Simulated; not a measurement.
# CH4BFO: the cost of one run

Program: an electronic-structure code, Gaussian basis. Level of theory: PBE0-D4, def2-SVP first, then def2-TZVP. These are calculated values, not measurements.

## Step 1: Where the work starts

The guess: 8 atoms, charge 0, spin multiplicity 1.

Atoms are counted from 1 here; the program's logs count them from 0.

Bond lengths: B1–O3 1.266 Å, B1–C5 1.552 Å, C5–H6 1.086 Å, C5–H7 1.087 Å, C5–H8 1.087 Å. Angles: O3–B1–C5 148.9°, B1–C5–H6 111.4°, B1–C5–H7 110.9°, B1–C5–H8 111.0°, H6–C5–H7 108.2°, H6–C5–H8 108.2°, H7–C5–H8 107.0°.

Coordinates:

```csv
atom,x (Å),y (Å),z (Å)
B1,-0.35020,-0.00210,-0.40580
F2,0.59210,-0.87560,-1.49460
O3,-1.32600,0.12800,-1.20250
H4,-0.49250,-0.53600,-1.90150
C5,0.27180,0.27200,0.98940
H6,-0.41470,0.81950,1.62830
H7,1.18660,0.85230,0.89840
H8,0.53290,-0.65800,1.48840
```

Distances that are to change: F2–H4 1.21 Å, B1–F2 1.68 Å, O3–H4 1.27 Å.

## Step 2: Constrained relaxation of the guess

The input, hold/in.yaml:

```yaml
crystal:
  periodic: [false, false, false]
  atoms:
    - {symbol: B, position_ang: [-0.350200, -0.002100, -0.405800]}
    - {symbol: F, position_ang: [0.592100, -0.875600, -1.494600]}
    - {symbol: O, position_ang: [-1.326000, 0.128000, -1.202500]}
    - {symbol: H, position_ang: [-0.492500, -0.536000, -1.901500]}
    - {symbol: C, position_ang: [0.271800, 0.272000, 0.989400]}
    - {symbol: H, position_ang: [-0.414700, 0.819500, 1.628300]}
    - {symbol: H, position_ang: [1.186600, 0.852300, 0.898400]}
    - {symbol: H, position_ang: [0.532900, -0.658000, 1.488400]}
basis:
  gaussian: {orbitals: def2-SVP}
hamiltonian: {xc: pbe0, dispersion: d4}
relax: {f_tol: 0.08, max_steps: 120, escape_saddle: false, constraints: [{distance: [1, 3]}, {distance: [0, 1]}, {distance: [2, 3]}]}
```

The run is started by

```console
$ dft run in.yaml --threads 2 --pin off --events-out ev --progress --plain --max-ram 4352MiB
```

**Question.** How long does this run take on 2 threads of Arm Neoverse V1, shared host?

About 5.5 s.
